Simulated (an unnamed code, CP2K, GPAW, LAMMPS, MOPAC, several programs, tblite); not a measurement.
# What cheap methods get right for KI, part 2 of 2

Aim: run KI through methods of unlike cost and see what each gets.

Several programs; a static lattice, no spin polarisation.

## (6) coarse PBE (low cutoff and mesh, the unnamed code)

input.yaml reads:

```yaml
crystal:
  lattice:
    - [4.9000107912, 0.0, 0.0]
    - [-2.4500053956, 4.243533824, 0.0]
    - [0.0, 0.0, 8.5899941413]
  atoms:
    - { symbol: K, position: [0.0, 0.0, 0.0] }
    - { symbol: K, position: [0.0, 0.0, 0.5] }
    - { symbol: I, position: [0.3333333333, 0.6666666667, 0.25] }
    - { symbol: I, position: [0.6666666667, 0.3333333333, 0.75] }
kpoints:
  mp_grid: { grid: [3, 3, 2] }
  band_path:
    path:
      - [0.0, 0.0, 0.0]
      - [0.5, 0.0, 0.0]
      - [0.3333333333, 0.3333333333, 0.0]
      - [0.0, 0.0, 0.5]
      - [0.5, 0.0, 0.5]
      - [0.3333333333, 0.3333333333, 0.5]
    npoints: 1
hamiltonian:
  xc: pbe
scf:
  occupations: { method: fermi_dirac, width: 0.02 }
  n_extra_bands: 5
output:
  forces: true
  stress: true
  eigenvalues: true
basis:
  ecutwfc: 260
```

The run is started by

```sh
> dft run input.yaml --threads 2 --pin off --max-ram 2764MiB --backend cpu --events-out ev --progress --plain --runs-dir out
```

The log of the run:

```text
Warning: basis.ecutwfc = 260 eV is below the records' recommended 420 eV, and the density's cutoff is lower with it unless basis.ecutrho_ratio is high enough to keep the records' density cutoff: compare with a run at a higher cutoff
Warning: RAYON_NUM_THREADS=2 ignored (pool sized by the plan → 2); use --threads N
scf.n_extra_bands = 5 over 26 filled bands (N_el = 52.0): the run solves 31 bands
Engine: dft, aarch64-unknown-linux-gnu
Pseudopotentials: kind: paw
Pseudopotential: K, paw, valence charge 9, recommended cutoff 420 eV (normal), K.paw
Pseudopotential: I, paw, valence charge 17, recommended cutoff 420 eV (normal), I.paw
Functional definition: PBE
  parameter kappa = 0.804
  parameter beta = 0.06672455060314922
  exchange = pbe_x(kappa = kappa, mu = beta*pi^2/3)
  correlation = pbe_c(beta = beta)
Crystal: 4 atoms, lattice volume = 178.615 Å³
Basis set: ecut = 260 eV, 1703 PW (Γ), exchange–correlation on 54×54×96 points (8 copies of the dense FFT grid, shifted against one another)
Bands: 31, of which v1, the nominal top of the filled ones, is band 26 counted from 1 (25 counted from 0)
Symmetry: 24 space group operations
Space group: P63/mmc (ITA 194), of the structure as read, at distance tolerance 5.6e-5 Å
k-points: 6 of 18
Non-local potential: K, projectors of the file, l = 0: 3, l = 1: 2, l = 2: 2
Non-local potential: I, projectors of the file, l = 0: 2, l = 1: 2, l = 2: 2, l = 3: 2
PAW form: soft (Blöchl's): semilocal exchange-correlation on the pseudo side does not see the compensation charge
PAW one-centre angular grid: K, 110 points (default); XC on 64 Gauss nodes
PAW one-centre angular grid: I, 590 points (default); XC on 64 Gauss nodes
Initial density: superposition of atomic densities (neutral atoms: chi_scale 0, normalization atom), corrected by the library's trained network
Initial wavefunctions: pseudopotential atomic-orbital guess
Functional: x = pbe(κ = 0.804, μ = 0.2195149727645171), c = pbe(β = 0.06672455060314922)
SCF iter   1: F=—  HF=-18105.982005 eV  |F-HF|=—  |Δ(HF+E_count)|=         —  Δρ=4.70e-3  dr2=1.26e-2  ethr=1.77e-3  ⟨swp⟩=9.0  Hψ=869  notcnv=0
preconditioner: auto → Resta (q_TF=auto, 2.221 Å⁻¹)  ε∞=2.3  [insulator: Δε(μ)=3.852 eV  Ē_g=13.144 eV  σ=0.020 eV  W_gap=1.00  n_scr=36 (ndim 8)  ℏωp=14.7 eV  f_vac=0.155  D(μ)=0.00/eV (n_scr^D=0)  ε∞_Penn≈2.3]
SCF iter   2: F=—  HF=-18105.971013 eV  |F-HF|=—  |Δ(HF+E_count)|=   1.10e-2  Δρ=1.91e-3  dr2=1.67e-3  ethr=2.41e-5  ⟨swp⟩=2.7  Hψ=418  notcnv=0  defer=6
SCF iter   3: F=—  HF=-18105.971084 eV  |F-HF|=—  |Δ(HF+E_count)|=   7.07e-5  Δρ=4.21e-4  dr2=1.29e-4  ethr=3.21e-6  ⟨swp⟩=2.0  Hψ=360  notcnv=0  defer=6
SCF iter   4: F=—  HF=-18105.971173 eV  |F-HF|=—  |Δ(HF+E_count)|=   8.92e-5  Δρ=3.92e-5  dr2=2.95e-6  ethr=2.47e-7  ⟨swp⟩=2.0  Hψ=226  notcnv=0  defer=6
SCF iter   5: F=—  HF=-18105.971198 eV  |F-HF|=—  |Δ(HF+E_count)|=   2.52e-5  Δρ=9.04e-6  dr2=1.10e-7  ethr=5.67e-9  ⟨swp⟩=3.0  Hψ=336  notcnv=0  defer=6
SCF iter   6: F=-18105.971199 eV  HF=-18105.971199 eV  |F-HF|=2.39e-8  |Δ(HF+E_count)|=   2.64e-7  Δρ=1.70e-6  dr2=9.70e-9  ethr=1.92e-10  ⟨swp⟩=10.0  Hψ=807  notcnv=0
SCF 1 converged in 6 iterations: F = -18105.971199 eV  dr2 = 9.70e-9
NSCF: frozen V_eff on 6 k-points
SCF converged after 6 iterations
Free energy (F): -18105.971199 eV
Harris-Foulkes:  -18105.971199 eV  (|F-HF|=2.39e-8)
Internal energy: -18105.971199 eV  (E = F + TS)
E sigma→0 (E₀):  -18105.971199 eV
Fermi energy:    4.182469 eV
--- Per-component energies (eV) ---
  E_band       = -1052.669562
  E_kinetic    = 893.055203
  E_local      = -5700.154577  (includes V_loc(G=0)·N_el)
  E_nonlocal   = -158.468761
  E_hartree    = 2699.411605
  E_xc         = -528.035518
  E_vxc        = -588.903900  (∫ρ·V_xc dr)
  E_paw        = -11197.780721  (= ΣΔE_a)
  E_vpaw       = -897.026658  (= ΣTr[D̂ρ^β])
  E_aug_tail   = 0.009254  (compensation charges beyond the density's cutoff)
  E_ewald      = -4114.007683
  E_smearing   = -0.000000  (= −TS)
  E_closure    = -0.000000  (closes the sum)
  Σ components = -18105.971199   (vs F -18105.971199, Δ=0.00e0)
--- Forces (eV/Å), atoms counted from 1 ---
  atom   1  K      0.00000000    -0.00000000     0.00000000
  atom   2  K      0.00000000    -0.00000000    -0.00000000
  atom   3  I      0.00000000    -0.00000000     0.00000000
  atom   4  I      0.00000000     0.00000000     0.00000000
  max |Σ_I F_I| component: 5.26e-30 eV/Å
--- Stress (GPa, compression-positive) ---
        0.584289      -0.000000       0.000000
        0.000000       0.584289       0.000000
        0.000000       0.000000       0.494291
  P = ⅓ Tr σ = 0.5543 GPa (5.543 kbar)
--- Band table (eV; the first three rows and the last of 6) ---
[... 4 lines left out ...]
```

Wall time 0.8 s (2 threads of Arm Neoverse V2, shared host); peak memory 0.31 GiB.

Gap 3.85 eV; pressure 0.6 GPa.

Further single points at scaled volumes (the reference cell, shape and fractional coordinates held; logs not shown):

```csv
volume (Å³/atom),"energy (meV/atom, from the lowest)"
41.08,28.8
42.87,25.7
44.65,0.0
46.44,3.5
48.23,3.8
50.01,18.8
```

No fit is made from these points.

## (7) PBE (plane waves, the unnamed code)

Changes to input.yaml since step 6:

```diff
@@ -11,3 +11,3 @@
 kpoints:
-  mp_grid: { grid: [3, 3, 2] }
+  mp_grid: { grid: [6, 6, 4] }
   band_path:
@@ -24,3 +24,3 @@
 scf:
-  occupations: { method: fermi_dirac, width: 0.02 }
+  occupations: { method: fixed }
   n_extra_bands: 5
@@ -30,3 +30 @@
   eigenvalues: true
-basis:
-  ecutwfc: 260
```

The run is started by

```sh
> dft run input.yaml --threads 2 --pin off --max-ram 2764MiB --backend cpu --events-out ev --progress --plain --runs-dir out
```

The log of the run:

```text
Warning: RAYON_NUM_THREADS=2 ignored (pool sized by the plan → 2); use --threads N
scf.n_extra_bands = 5 over 26 filled bands (N_el = 52.0): the run solves 31 bands
Engine: dft, aarch64-unknown-linux-gnu
Pseudopotentials: kind: paw
Pseudopotential: K, paw, valence charge 9, recommended cutoff 420 eV (normal), K.paw
Pseudopotential: I, paw, valence charge 17, recommended cutoff 420 eV (normal), I.paw
Functional definition: PBE
  parameter kappa = 0.804
  parameter beta = 0.06672455060314922
  exchange = pbe_x(kappa = kappa, mu = beta*pi^2/3)
  correlation = pbe_c(beta = beta)
Crystal: 4 atoms, lattice volume = 178.615 Å³
Basis set: ecut = 420 eV, 3491 PW (Γ), exchange–correlation on 72×72×120 points (8 copies of the dense FFT grid, shifted against one another)
Bands: 31, of which v1, the nominal top of the filled ones, is band 26 counted from 1 (25 counted from 0)
Symmetry: 24 space group operations
Space group: P63/mmc (ITA 194), of the structure as read, at distance tolerance 5.6e-5 Å
k-points: 21 of 144
Non-local potential: K, projectors of the file, l = 0: 3, l = 1: 2, l = 2: 2
Non-local potential: I, projectors of the file, l = 0: 2, l = 1: 2, l = 2: 2, l = 3: 2
PAW form: soft (Blöchl's): semilocal exchange-correlation on the pseudo side does not see the compensation charge
PAW one-centre angular grid: K, 110 points (default); XC on 64 Gauss nodes
PAW one-centre angular grid: I, 590 points (default); XC on 64 Gauss nodes
Initial density: superposition of atomic densities (neutral atoms: chi_scale 0, normalization atom), corrected by the library's trained network
Initial wavefunctions: pseudopotential atomic-orbital guess
Functional: x = pbe(κ = 0.804, μ = 0.2195149727645171), c = pbe(β = 0.06672455060314922)
SCF iter   1: F=—  HF=-18107.312040 eV  |F-HF|=—  |Δ(HF+E_count)|=         —  Δρ=3.71e-4  dr2=1.65e-4  ethr=1.77e-3  ⟨swp⟩=5.6  Hψ=2475  notcnv=0  defer=53
preconditioner: auto → Resta (q_TF=auto, 2.221 Å⁻¹)  ε∞=2.3  [insulator: Δε(μ)=3.856 eV  Ē_g=13.108 eV  n_scr=36 (ndim 8)  ℏωp=14.7 eV  f_vac=0.150  ε∞_Penn≈2.3]
SCF iter   2: F=—  HF=-18107.310443 eV  |F-HF|=—  |Δ(HF+E_count)|=   1.60e-3  Δρ=2.55e-4  dr2=1.30e-4  ethr=3.18e-7  ⟨swp⟩=3.0  Hψ=1762  notcnv=0  defer=63
SCF iter   3: F=—  HF=-18107.310430 eV  |F-HF|=—  |Δ(HF+E_count)|=   1.31e-5  Δρ=1.58e-4  dr2=4.83e-5  ethr=2.49e-7  ⟨swp⟩=2.6  Hψ=1188  notcnv=0  defer=59
SCF iter   4: F=—  HF=-18107.310417 eV  |F-HF|=—  |Δ(HF+E_count)|=   1.29e-5  Δρ=5.76e-5  dr2=6.39e-6  ethr=9.28e-8  ⟨swp⟩=2.0  Hψ=1197  notcnv=0  defer=61
SCF iter   5: F=—  HF=-18107.310440 eV  |F-HF|=—  |Δ(HF+E_count)|=   2.30e-5  Δρ=5.85e-5  dr2=4.50e-6  ethr=1.23e-8  ⟨swp⟩=2.0  Hψ=1184  notcnv=0  defer=63
SCF iter   6: F=—  HF=-18107.310437 eV  |F-HF|=—  |Δ(HF+E_count)|=   3.62e-6  Δρ=1.84e-5  dr2=4.78e-7  ethr=8.66e-9  ⟨swp⟩=2.0  Hψ=1176  notcnv=0  defer=63
SCF iter   7: F=-18107.310436 eV  HF=-18107.310436 eV  |F-HF|=1.02e-10  |Δ(HF+E_count)|=   4.21e-7  Δρ=5.64e-7  dr2=9.69e-10  ethr=1.92e-10  ⟨swp⟩=14.2  Hψ=4723  notcnv=0
SCF 1 converged in 7 iterations: F = -18107.310436 eV  dr2 = 9.69e-10
NSCF: frozen V_eff on 6 k-points
SCF converged after 7 iterations
Free energy (F): -18107.310436 eV
Harris-Foulkes:  -18107.310436 eV  (|F-HF|=1.02e-10)
Internal energy: -18107.310436 eV  (E = F + TS)
E sigma→0 (E₀):  -18107.310436 eV
Fermi energy:    2.244510 eV
--- Per-component energies (eV) ---
  E_band       = -1048.737206
  E_kinetic    = 885.948372
  E_local      = -5700.792282  (includes V_loc(G=0)·N_el)
  E_nonlocal   = -154.815238
  E_hartree    = 2701.271304
  E_xc         = -526.844061
  E_vxc        = -587.433261  (∫ρ·V_xc dr)
  E_paw        = -11198.070830  (= ΣΔE_a)
  E_vpaw       = -894.189875  (= ΣTr[D̂ρ^β])
  E_aug_tail   = -0.000018  (compensation charges beyond the density's cutoff)
  E_ewald      = -4114.007683
  E_smearing   = -0.000000  (= −TS)
  E_closure    = 0.000000  (closes the sum)
  Σ components = -18107.310436   (vs F -18107.310436, Δ=0.00e0)
--- Forces (eV/Å), atoms counted from 1 ---
  atom   1  K     -0.00000000    -0.00000000    -0.00000000
  atom   2  K     -0.00000000     0.00000000     0.00000000
  atom   3  I      0.00000000    -0.00000000     0.00000000
  atom   4  I      0.00000000     0.00000000     0.00000000
  max |Σ_I F_I| component: 9.20e-31 eV/Å
--- Stress (GPa, compression-positive) ---
        0.447357       0.000000       0.000000
        0.000000       0.447357       0.000000
        0.000000       0.000000       0.448675
  P = ⅓ Tr σ = 0.4478 GPa (4.478 kbar)
--- Band table (eV; the first three rows and the last of 21) ---
[... 4 lines left out ...]
```

Wall time 3.4 s (2 threads of Arm Neoverse V2, shared host); peak memory 0.44 GiB.

Gap 3.86 eV; pressure 0.4 GPa.

An earlier relaxation at this level, not shown, gives 46.37 Å³ an atom.

Further single points at scaled volumes (its own cell, shape and fractional coordinates held; logs not shown):

```csv
volume (Å³/atom),"energy (meV/atom, from the lowest)"
43.59,6.5
44.98,1.6
46.37,0.0
47.76,1.2
49.15,4.7
```

A third-order Birch-Murnaghan fit gives V₀ = 46.43 Å³ an atom and B₀ = 11 GPa, with shape and fractional coordinates held.

## (8) r2SCAN (plane waves, the unnamed code)

Changes to input.yaml since step 7:

```diff
@@ -22,3 +22,3 @@
 hamiltonian:
-  xc: pbe
+  xc: r2scan
 scf:
```

The run is started by

```sh
> dft run input.yaml --threads 2 --pin off --max-ram 2764MiB --backend cpu --events-out ev --progress --plain --runs-dir out
```

The log of the run, shortened:

```text
Warning: RAYON_NUM_THREADS=2 ignored (pool sized by the plan → 2); use --threads N
scf.n_extra_bands = 5 over 26 filled bands (N_el = 52.0): the run solves 31 bands
[...]
Pseudopotentials: kind: paw
Pseudopotential: K, paw, valence charge 9, recommended cutoff 500 eV (meta_gga), K.paw
Pseudopotential: I, paw, valence charge 17, recommended cutoff 500 eV (meta_gga), I.paw
Functional definition: r2SCAN
[...]
Crystal: 4 atoms, lattice volume = 178.615 Å³
Basis set: ecut = 500 eV, 4477 PW (Γ), exchange–correlation on 144×144×256 points (64 copies of the dense FFT grid, shifted against one another)
Bands: 31, of which v1, the nominal top of the filled ones, is band 26 counted from 1 (25 counted from 0)
Symmetry: 24 space group operations
Space group: P63/mmc (ITA 194), of the structure as read, at distance tolerance 5.6e-5 Å
k-points: 21 of 144
[...]
SCF iter   1: F=—  HF=-18147.741506 eV  |F-HF|=—  |Δ(HF+E_count)|=         —  Δρ=2.44e-3  dr2=6.75e-3  dr2_τ=1.31e-3  ethr=1.77e-3  ⟨swp⟩=5.7  Hψ=2595  notcnv=0  defer=59
[...]
SCF iter   6: F=-18147.760613 eV  HF=-18147.760613 eV  |F-HF|=2.45e-8  |Δ(HF+E_count)|=   1.03e-7  Δρ=2.88e-6  dr2=1.80e-8  dr2_τ=1.28e-9  ethr=1.92e-10  ⟨swp⟩=15.8  Hψ=4157  notcnv=0
[...]
NSCF: frozen V_eff on 6 k-points
SCF converged after 6 iterations
Free energy (F): -18147.760613 eV
[...]
E sigma→0 (E₀):  -18147.760613 eV
Fermi energy:    1.906570 eV
[...]
--- Forces (eV/Å), atoms counted from 1 ---
  atom   1  K     -0.00000000     0.00000000    -0.00000000
  atom   2  K      0.00000000    -0.00000000     0.00000000
  atom   3  I     -0.00000000    -0.00000000     0.00000000
  atom   4  I     -0.00000000     0.00000000     0.00000000
[...]
--- Stress (GPa, compression-positive) ---
        0.022062       0.000000       0.000000
       -0.000000       0.022062       0.000000
        0.000000       0.000000       0.000404
  P = ⅓ Tr σ = 0.0148 GPa (0.148 kbar)
--- Band table (eV; the first three rows and the last of 21) ---
[...]
```

Wall time 6.9 s (2 threads of Arm Neoverse V2, shared host); peak memory 0.79 GiB.

Gap 4.50 eV; pressure 0.0 GPa.

An earlier relaxation at this level, not shown, gives 44.65 Å³ an atom.

Further single points at scaled volumes (its own cell, shape and fractional coordinates held; logs not shown):

```csv
volume (Å³/atom),"energy (meV/atom, from the lowest)"
41.97,7.3
43.31,1.8
44.65,0.0
45.99,1.3
47.33,5.3
```

A third-order Birch-Murnaghan fit gives V₀ = 44.71 Å³ an atom and B₀ = 12 GPa, with shape and fractional coordinates held.

## (9) All methods side by side

Run the same way but not shown above: ffield.eim, PM6, GFN2-xTB (tblite), PBE/single-zeta, GLLB-SC.

Gap and time are those of the single point on the reference cell; the volume comes from each method's relaxation, or else from its energy curve; the modulus is at fixed shape. Times are rough (shared host). GLLB-SC's gap includes its derivative discontinuity.

```csv
method,kind,gap (eV),volume (Å³/atom),B₀ (GPa),atoms computed,CPU time
ffield.eim,force field,–,44.15,109,4,–
PM6,semi-empirical,7.81,–,–,16,–
PM7,semi-empirical,10.59,–,–,16,–
GFN1-xTB (tblite),tight binding,0.09,45.58,12,16,–
GFN2-xTB (tblite),tight binding,6.10,49.96,7,16,–
PBE/DZVP,small basis,3.81,46.59,11,4,–
PBE/single-zeta,small basis,3.62,–,–,4,–
PBE/SZV,small basis,3.40,48.40,12,4,–
coarse PBE,low cutoff and mesh,3.85,–,–,4,1.5 s
GLLB-SC,model potential,7.19,–,–,4,–
PBE,plane waves,3.86,46.37,11,4,6.5 s
r2SCAN,plane waves,4.50,44.65,12,4,14 s
```

## (10) Summary of results

The summary covers parts 1 to 2.

```
                                               quantity                                             value
                                                 r2SCAN             gap 4.50 eV, 44.65 Å³/atom, B₀ 12 GPa
         gap: nearest and farthest of the other methods             coarse PBE (-0.65 eV), PM7 (+6.10 eV)
      volume: nearest and farthest of the other methods  ffield.eim (-1.1 %), GFN2-xTB (tblite) (+11.9 %)
bulk modulus: nearest and farthest of the other methods               PBE/SZV (-3 %), ffield.eim (+781 %)
```

What this shows: For the gap, of the 9 methods compared (full PBE left aside), coarse PBE comes nearest to r2SCAN and PM7 is farthest. For the volume, of the 5 methods compared (full PBE left aside), ffield.eim comes nearest to r2SCAN and GFN2-xTB (tblite) is farthest. For the bulk modulus, of the 5 methods compared (full PBE left aside), PBE/SZV comes nearest to r2SCAN and ffield.eim is farthest. A minimal basis or a coarse cutoff and mesh shifts results by its own error, so closeness to r2SCAN can be chance. Cluster runs see only the k-points that fold onto the zone centre, so their gaps can miss the band edges. GLLB-SC is compared with its derivative discontinuity added. No volume is given for PM6, PM7, PBE/single-zeta, coarse PBE, which can hide a larger miss. r2SCAN is a yardstick, not the truth: it usually gives gaps below the measured ones. Spin-orbit coupling is left out throughout.
